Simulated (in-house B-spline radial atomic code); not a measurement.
**Pb⁺: excited configurations**

How much energy does it take to promote electrons of Pb⁺ to other shells? Each configuration is solved by itself and compared with the reference.

Method: scalar-relativistic (spin-free one-electron X2C) r2SCAN, spin-polarised, spherical fractional occupations, Fermi nucleus, basis-set limit. Code: in-house B-spline radial atomic code version 1.

### Step 1. Starting point

| Item | Value |
| --- | --- |
| element | lead (Z = 82) |
| charge | +1 |
| electrons | 81 |
| configuration | [Xe] 4f14 5d10 6s2 6p1 |
| Hamiltonian | scalar-relativistic (X2C) |
| nucleus | Fermi, rms radius 5.501 fm |

Outer shells as boxes (Hund's rule):

[Xe] 4f14 5d10 6s2 6p1
```
[Xe] core
4f [↑↓][↑↓][↑↓][↑↓][↑↓][↑↓][↑↓]
5d [↑↓][↑↓][↑↓][↑↓][↑↓]
6s [↑↓]
6p [↑ ][  ][  ]
```

Where spins are not typed, each open shell is filled with up spins first.

Input settings:

```ini
Z = 82
electrons = 81.0
configuration = [Xe] 4f14 5d10 6s2 6p1
hamiltonian = x2c
method = r2scan
spin_polarised = True
nucleus = fermi
rms_radius = 5.5012
mass_number = 208
atomic_mass = 207.976652005
speed_of_light = 137.035999084
```

The reference is known from an earlier run: -20885.955613 hartree in all. Up to eight levels, counted from the top:

```csv
orbital,occupation,energy (eV),<r> (bohr)
4f down,7,-141.91,0.4542
5p up,3,-96.176,0.9771
5p down,3,-96.156,0.9772
5d up,5,-29.494,1.304
5d down,5,-29.387,1.296
6s up,1,-19.953,2.273
6s down,1,-18.999,2.228
6p up,1,-10.340,2.957
```

### Step 2. Configuration 1s2 2s2 2p6 3s2 3p6 3d10 4s2 4p6 4d10 4f14 5s2 5p6 5d10 6s0,1 6p1,1

In configurations, two counts after a shell (as in p1,2) give the electrons with spin up and with spin down.

Changes to the settings of step 1:

```diff
@@ -2,3 +2,3 @@
 electrons = 81.0
-configuration = [Xe] 4f14 5d10 6s2 6p1
+configuration = 1s2 2s2 2p6 3s2 3p6 3d10 4s2 4p6 4d10 4f14 5s2 5p6 5d10 6s0,1 6p1,1
 hamiltonian = x2c
```

The program writes no log. Results of the run, from its result record (rounded, main fields):

```text
{
  "status": "converged",
  "iterations": 9,
  "energy [hartree]": {"total": -20885.5995073, "kinetic": 24313.9488213, "nuclear": -52856.2507379, "coulomb": 8051.54422573, "xc": -394.841816459},
  "orbitals [hartree, bohr; first row names the columns]": [
    ["name", "occ", "eps", "<r>"],
    ["1s up", 1.0, -3229.0336, 0.015189],
    ["1s down", 1.0, -3229.0352, 0.015189],
    ["2s up", 1.0, -578.7841, 0.066704],
    ["2s down", 1.0, -578.78426, 0.066704],
    ["2p up", 3.0, -499.042, 0.060762],
    ["2p down", 3.0, -499.04226, 0.060762],
    ["3s up", 1.0, -139.67569, 0.17382],
    ["3s down", 1.0, -139.67632, 0.17382],
    ["3p up", 3.0, -116.58091, 0.17542],
    ["3p down", 3.0, -116.58154, 0.17542],
    ["3d up", 5.0, -91.797594, 0.15992],
    ["3d down", 5.0, -91.79807, 0.15992],
    ["4s up", 1.0, -32.158268, 0.38419],
    ["4s down", 1.0, -32.159798, 0.3842],
    ["4p up", 3.0, -24.50778, 0.40854],
    ["4p down", 3.0, -24.50948, 0.40856],
    ["4d up", 5.0, -15.290755, 0.43102],
    ["4d down", 5.0, -15.292742, 0.43106],
    ["4f up", 7.0, -5.2837074, 0.45423],
    ["4f down", 7.0, -5.2857752, 0.45427],
    ["5s up", 1.0, -5.7303309, 0.8577],
    ["5s down", 1.0, -5.7328968, 0.85776],
    ["5p up", 3.0, -3.6018318, 0.97568],
    ["5p down", 3.0, -3.6046457, 0.97725],
    ["5d up", 5.0, -1.1385093, 1.2852],
    ["5d down", 5.0, -1.1528012, 1.2988],
    ["6s down", 1.0, -0.78495738, 2.229],
    ["6p up", 1.0, -0.37457827, 3.0007],
    ["6p down", 1.0, -0.41159041, 2.8618]
  ],
  "sum_r [bohr^k]": {"-1": 671.3778, "1": 46.00293, "2": 60.33327},
  "energy_minus_base [hartree]": 0.35610549
}
```

Wall time 0.35 s (1 thread, shared host).

energy_minus_base is the energy less that of the reference run. Meta-GGA runs start from a PBE run whose iterations are not counted.

### Step 3. 1s2 2s2 2p6 3s2 3p6 3d10 4s2 4p6 4d4,5 4f14 5s2 5p6 5d10 6s2 6p0,1 6f0,1

Input settings:

```ini
Z = 82
electrons = 81.0
configuration = 1s2 2s2 2p6 3s2 3p6 3d10 4s2 4p6 4d4,5 4f14 5s2 5p6 5d10 6s2 6p0,1 6f0,1
hamiltonian = x2c
method = r2scan
spin_polarised = True
nucleus = fermi
rms_radius = 5.5012
mass_number = 208
atomic_mass = 207.976652005
speed_of_light = 137.035999084
```

From the record:

```text
{
  "status": "converged",
  "iterations": 10,
  "energy [hartree]": {"total": -20870.3006049, "kinetic": 24299.7481543, "nuclear": -52756.7069263, "coulomb": 7979.7003514, "xc": -393.042184406},
  "orbitals [hartree, bohr; first row names the columns]": [
    ["name", "occ", "eps", "<r>"],
    ["1s up", 1.0, -3230.2768, 0.015189],
    ["1s down", 1.0, -3230.2783, 0.015189],
    ["2s up", 1.0, -579.99894, 0.066699],
    ["2s down", 1.0, -580.04819, 0.066701],
    ["2p up", 3.0, -500.26915, 0.060757],
    ["2p down", 3.0, -500.30904, 0.060759],
    ["3s up", 1.0, -140.79408, 0.17378],
    ["3s down", 1.0, -140.80235, 0.17379],
    ["3p up", 3.0, -117.69655, 0.17537],
    ["3p down", 3.0, -117.70902, 0.17538],
    ["3d up", 5.0, -92.917452, 0.15986],
    ["3d down", 5.0, -92.950046, 0.15985],
    ["4s up", 1.0, -33.091841, 0.38326],
    ["4s down", 1.0, -33.1774, 0.38323],
    ["4p up", 3.0, -25.417385, 0.40717],
    ["4p down", 3.0, -25.501255, 0.40707],
    ["4d up", 4.0, -16.180222, 0.42859],
    ["4d down", 5.0, -16.261895, 0.42834],
    ["4f up", 7.0, -6.1600404, 0.4473],
    ["4f down", 7.0, -6.2253314, 0.44676],
    ["5s up", 1.0, -6.2955705, 0.84688],
    ["5s down", 1.0, -6.3151383, 0.84535],
    ["5p up", 3.0, -4.1138248, 0.95856],
    ["5p down", 3.0, -4.1255797, 0.95722],
    ["5d up", 5.0, -1.5597775, 1.2306],
    ["5d down", 5.0, -1.569958, 1.2355],
    ["6s up", 1.0, -1.0034634, 2.0835],
    ["6s down", 1.0, -1.0463691, 2.1108],
    ["6p down", 1.0, -0.62812575, 2.632],
    ["6f down", 1.0, -0.066715797, 13.809]
  ],
  "sum_r [bohr^k]": {"-1": 670.1702, "1": 57.25608, "2": 272.3424},
  "energy_minus_base [hartree]": 15.6550079
}
```

Run time: 0.9 s. Hardware: 1 thread, shared host.

### Step 4. 1s2 2s2 2p6 3s2 3p6 3d10 4s2 4p6 4d10 4f14 5s2 5p6 5d10 6s1,0 6p1,0 6f0,1

Input settings:

```ini
Z = 82
electrons = 81.0
configuration = 1s2 2s2 2p6 3s2 3p6 3d10 4s2 4p6 4d10 4f14 5s2 5p6 5d10 6s1,0 6p1,0 6f0,1
hamiltonian = x2c
method = r2scan
spin_polarised = True
nucleus = fermi
rms_radius = 5.5012
mass_number = 208
atomic_mass = 207.976652005
speed_of_light = 137.035999084
```

From the record:

```text
{
  "status": "converged",
  "iterations": 9,
  "energy [hartree]": {"total": -20885.1997743, "kinetic": 24313.5390975, "nuclear": -52836.5459078, "coulomb": 8032.49954285, "xc": -394.692506748},
  "orbitals [hartree, bohr; first row names the columns]": [
    ["name", "occ", "eps", "<r>"],
    ["1s up", 1.0, -3229.2758, 0.015189],
    ["1s down", 1.0, -3229.2732, 0.015189],
    ["2s up", 1.0, -579.02236, 0.066703],
    ["2s down", 1.0, -579.02232, 0.066704],
    ["2p up", 3.0, -499.28067, 0.060762],
    ["2p down", 3.0, -499.28005, 0.060762],
    ["3s up", 1.0, -139.91403, 0.17382],
    ["3s down", 1.0, -139.91313, 0.17382],
    ["3p up", 3.0, -116.81931, 0.17542],
    ["3p down", 3.0, -116.8183, 0.17542],
    ["3d up", 5.0, -92.035744, 0.15992],
    ["3d down", 5.0, -92.034963, 0.15992],
    ["4s up", 1.0, -32.39751, 0.38419],
    ["4s down", 1.0, -32.39523, 0.38418],
    ["4p up", 3.0, -24.747182, 0.40856],
    ["4p down", 3.0, -24.744681, 0.40853],
    ["4d up", 5.0, -15.530429, 0.43106],
    ["4d down", 5.0, -15.527512, 0.43101],
    ["4f up", 7.0, -5.5234483, 0.45427],
    ["4f down", 7.0, -5.5203031, 0.45419],
    ["5s up", 1.0, -5.9702957, 0.8577],
    ["5s down", 1.0, -5.9656019, 0.85785],
    ["5p up", 3.0, -3.8418314, 0.97728],
    ["5p down", 3.0, -3.8376609, 0.97547],
    ["5d up", 5.0, -1.3897539, 1.2956],
    ["5d down", 5.0, -1.3683064, 1.2725],
    ["6s up", 1.0, -1.008568, 2.1743],
    ["6p up", 1.0, -0.60834638, 2.6904],
    ["6f down", 1.0, -0.06476735, 14.642]
  ],
  "sum_r [bohr^k]": {"-1": 671.1377, "1": 57.33818, "2": 294.9196},
  "energy_minus_base [hartree]": 0.755838528
}
```

It took 0.81 s on 1 thread, shared host.

### Step 5. Run with 1s2 2s2 2p6 3s2 3p6 3d10 4s2 4p6 4d10 4f14 5s2 5p6 5d10 6s2 7p0,1

Input settings:

```ini
Z = 82
electrons = 81.0
configuration = 1s2 2s2 2p6 3s2 3p6 3d10 4s2 4p6 4d10 4f14 5s2 5p6 5d10 6s2 7p0,1
hamiltonian = x2c
method = r2scan
spin_polarised = True
nucleus = fermi
rms_radius = 5.5012
mass_number = 208
atomic_mass = 207.976652005
speed_of_light = 137.035999084
```

From the record:

```text
{
  "status": "converged",
  "iterations": 9,
  "energy [hartree]": {"total": -20885.6675565, "kinetic": 24314.372989, "nuclear": -52848.5927868, "coulomb": 8043.34514091, "xc": -394.792899577},
  "orbitals [hartree, bohr; first row names the columns]": [
    ["name", "occ", "eps", "<r>"],
    ["1s up", 1.0, -3229.1356, 0.015189],
    ["1s down", 1.0, -3229.1358, 0.015189],
    ["2s up", 1.0, -578.88667, 0.066703],
    ["2s down", 1.0, -578.88666, 0.066703],
    ["2p up", 3.0, -499.14471, 0.060762],
    ["2p down", 3.0, -499.14478, 0.060762],
    ["3s up", 1.0, -139.77766, 0.17382],
    ["3s down", 1.0, -139.7777, 0.17382],
    ["3p up", 3.0, -116.68286, 0.17542],
    ["3p down", 3.0, -116.68292, 0.17542],
    ["3d up", 5.0, -91.899518, 0.15992],
    ["3d down", 5.0, -91.899574, 0.15992],
    ["4s up", 1.0, -32.260241, 0.38419],
    ["4s down", 1.0, -32.26037, 0.38419],
    ["4p up", 3.0, -24.609873, 0.40855],
    ["4p down", 3.0, -24.610008, 0.40855],
    ["4d up", 5.0, -15.393021, 0.43104],
    ["4d down", 5.0, -15.393179, 0.43104],
    ["4f up", 7.0, -5.3858877, 0.45424],
    ["4f down", 7.0, -5.3860704, 0.45424],
    ["5s up", 1.0, -5.8317845, 0.85787],
    ["5s down", 1.0, -5.8321502, 0.85784],
    ["5p up", 3.0, -3.7039909, 0.97716],
    ["5p down", 3.0, -3.7042383, 0.97721],
    ["5d up", 5.0, -1.2495537, 1.292],
    ["5d down", 5.0, -1.2506071, 1.2931],
    ["6s up", 1.0, -0.85359502, 2.1816],
    ["6s down", 1.0, -0.85635631, 2.1735],
    ["7p down", 1.0, -0.16787629, 6.9805]
  ],
  "sum_r [bohr^k]": {"-1": 671.2873, "1": 49.25737, "2": 99.7072},
  "energy_minus_base [hartree]": 0.28805628
}
```

Run time: 0.35 s. Hardware: 1 thread, shared host.

### Step 6. Energies above the reference

| net move | configuration | 2|M_S|+1 | energy above the reference (eV) | largest <r> (bohr) |
| --- | --- | --- | --- | --- |
| 6p → 7p, spins typed | 1s2 2s2 2p6 3s2 3p6 3d10 4s2 4p6 4d10 4f14 5s2 5p6 5d10 6s2 7p0,1 | 2 | 7.838 | 6.98 |
| 6s → 6p, spins typed | 1s2 2s2 2p6 3s2 3p6 3d10 4s2 4p6 4d10 4f14 5s2 5p6 5d10 6s0,1 6p1,1 | 2 | 9.690 | 3.00 |
| 6s → 6f, spins typed | 1s2 2s2 2p6 3s2 3p6 3d10 4s2 4p6 4d10 4f14 5s2 5p6 5d10 6s1,0 6p1,0 6f0,1 | 2 | 20.567 | 14.6 |
| 4d → 6f, spins typed | 1s2 2s2 2p6 3s2 3p6 3d10 4s2 4p6 4d4,5 4f14 5s2 5p6 5d10 6s2 6p0,1 6f0,1 | 4 | 425.99 | 13.8 |

The lowest of them is 6p → 7p, spins typed at 7.838 eV and the highest 4d → 6f, spins typed at 425.99 eV. 2 of them lie more than 60 % above minus the reference's highest level (10.340 eV), in the range where a state can decay by emitting an electron. The reference has 2|M_S|+1 = 2; 1 of the configurations differ from it in spin. These are spherical averages at the typed spins, not spectroscopic levels.
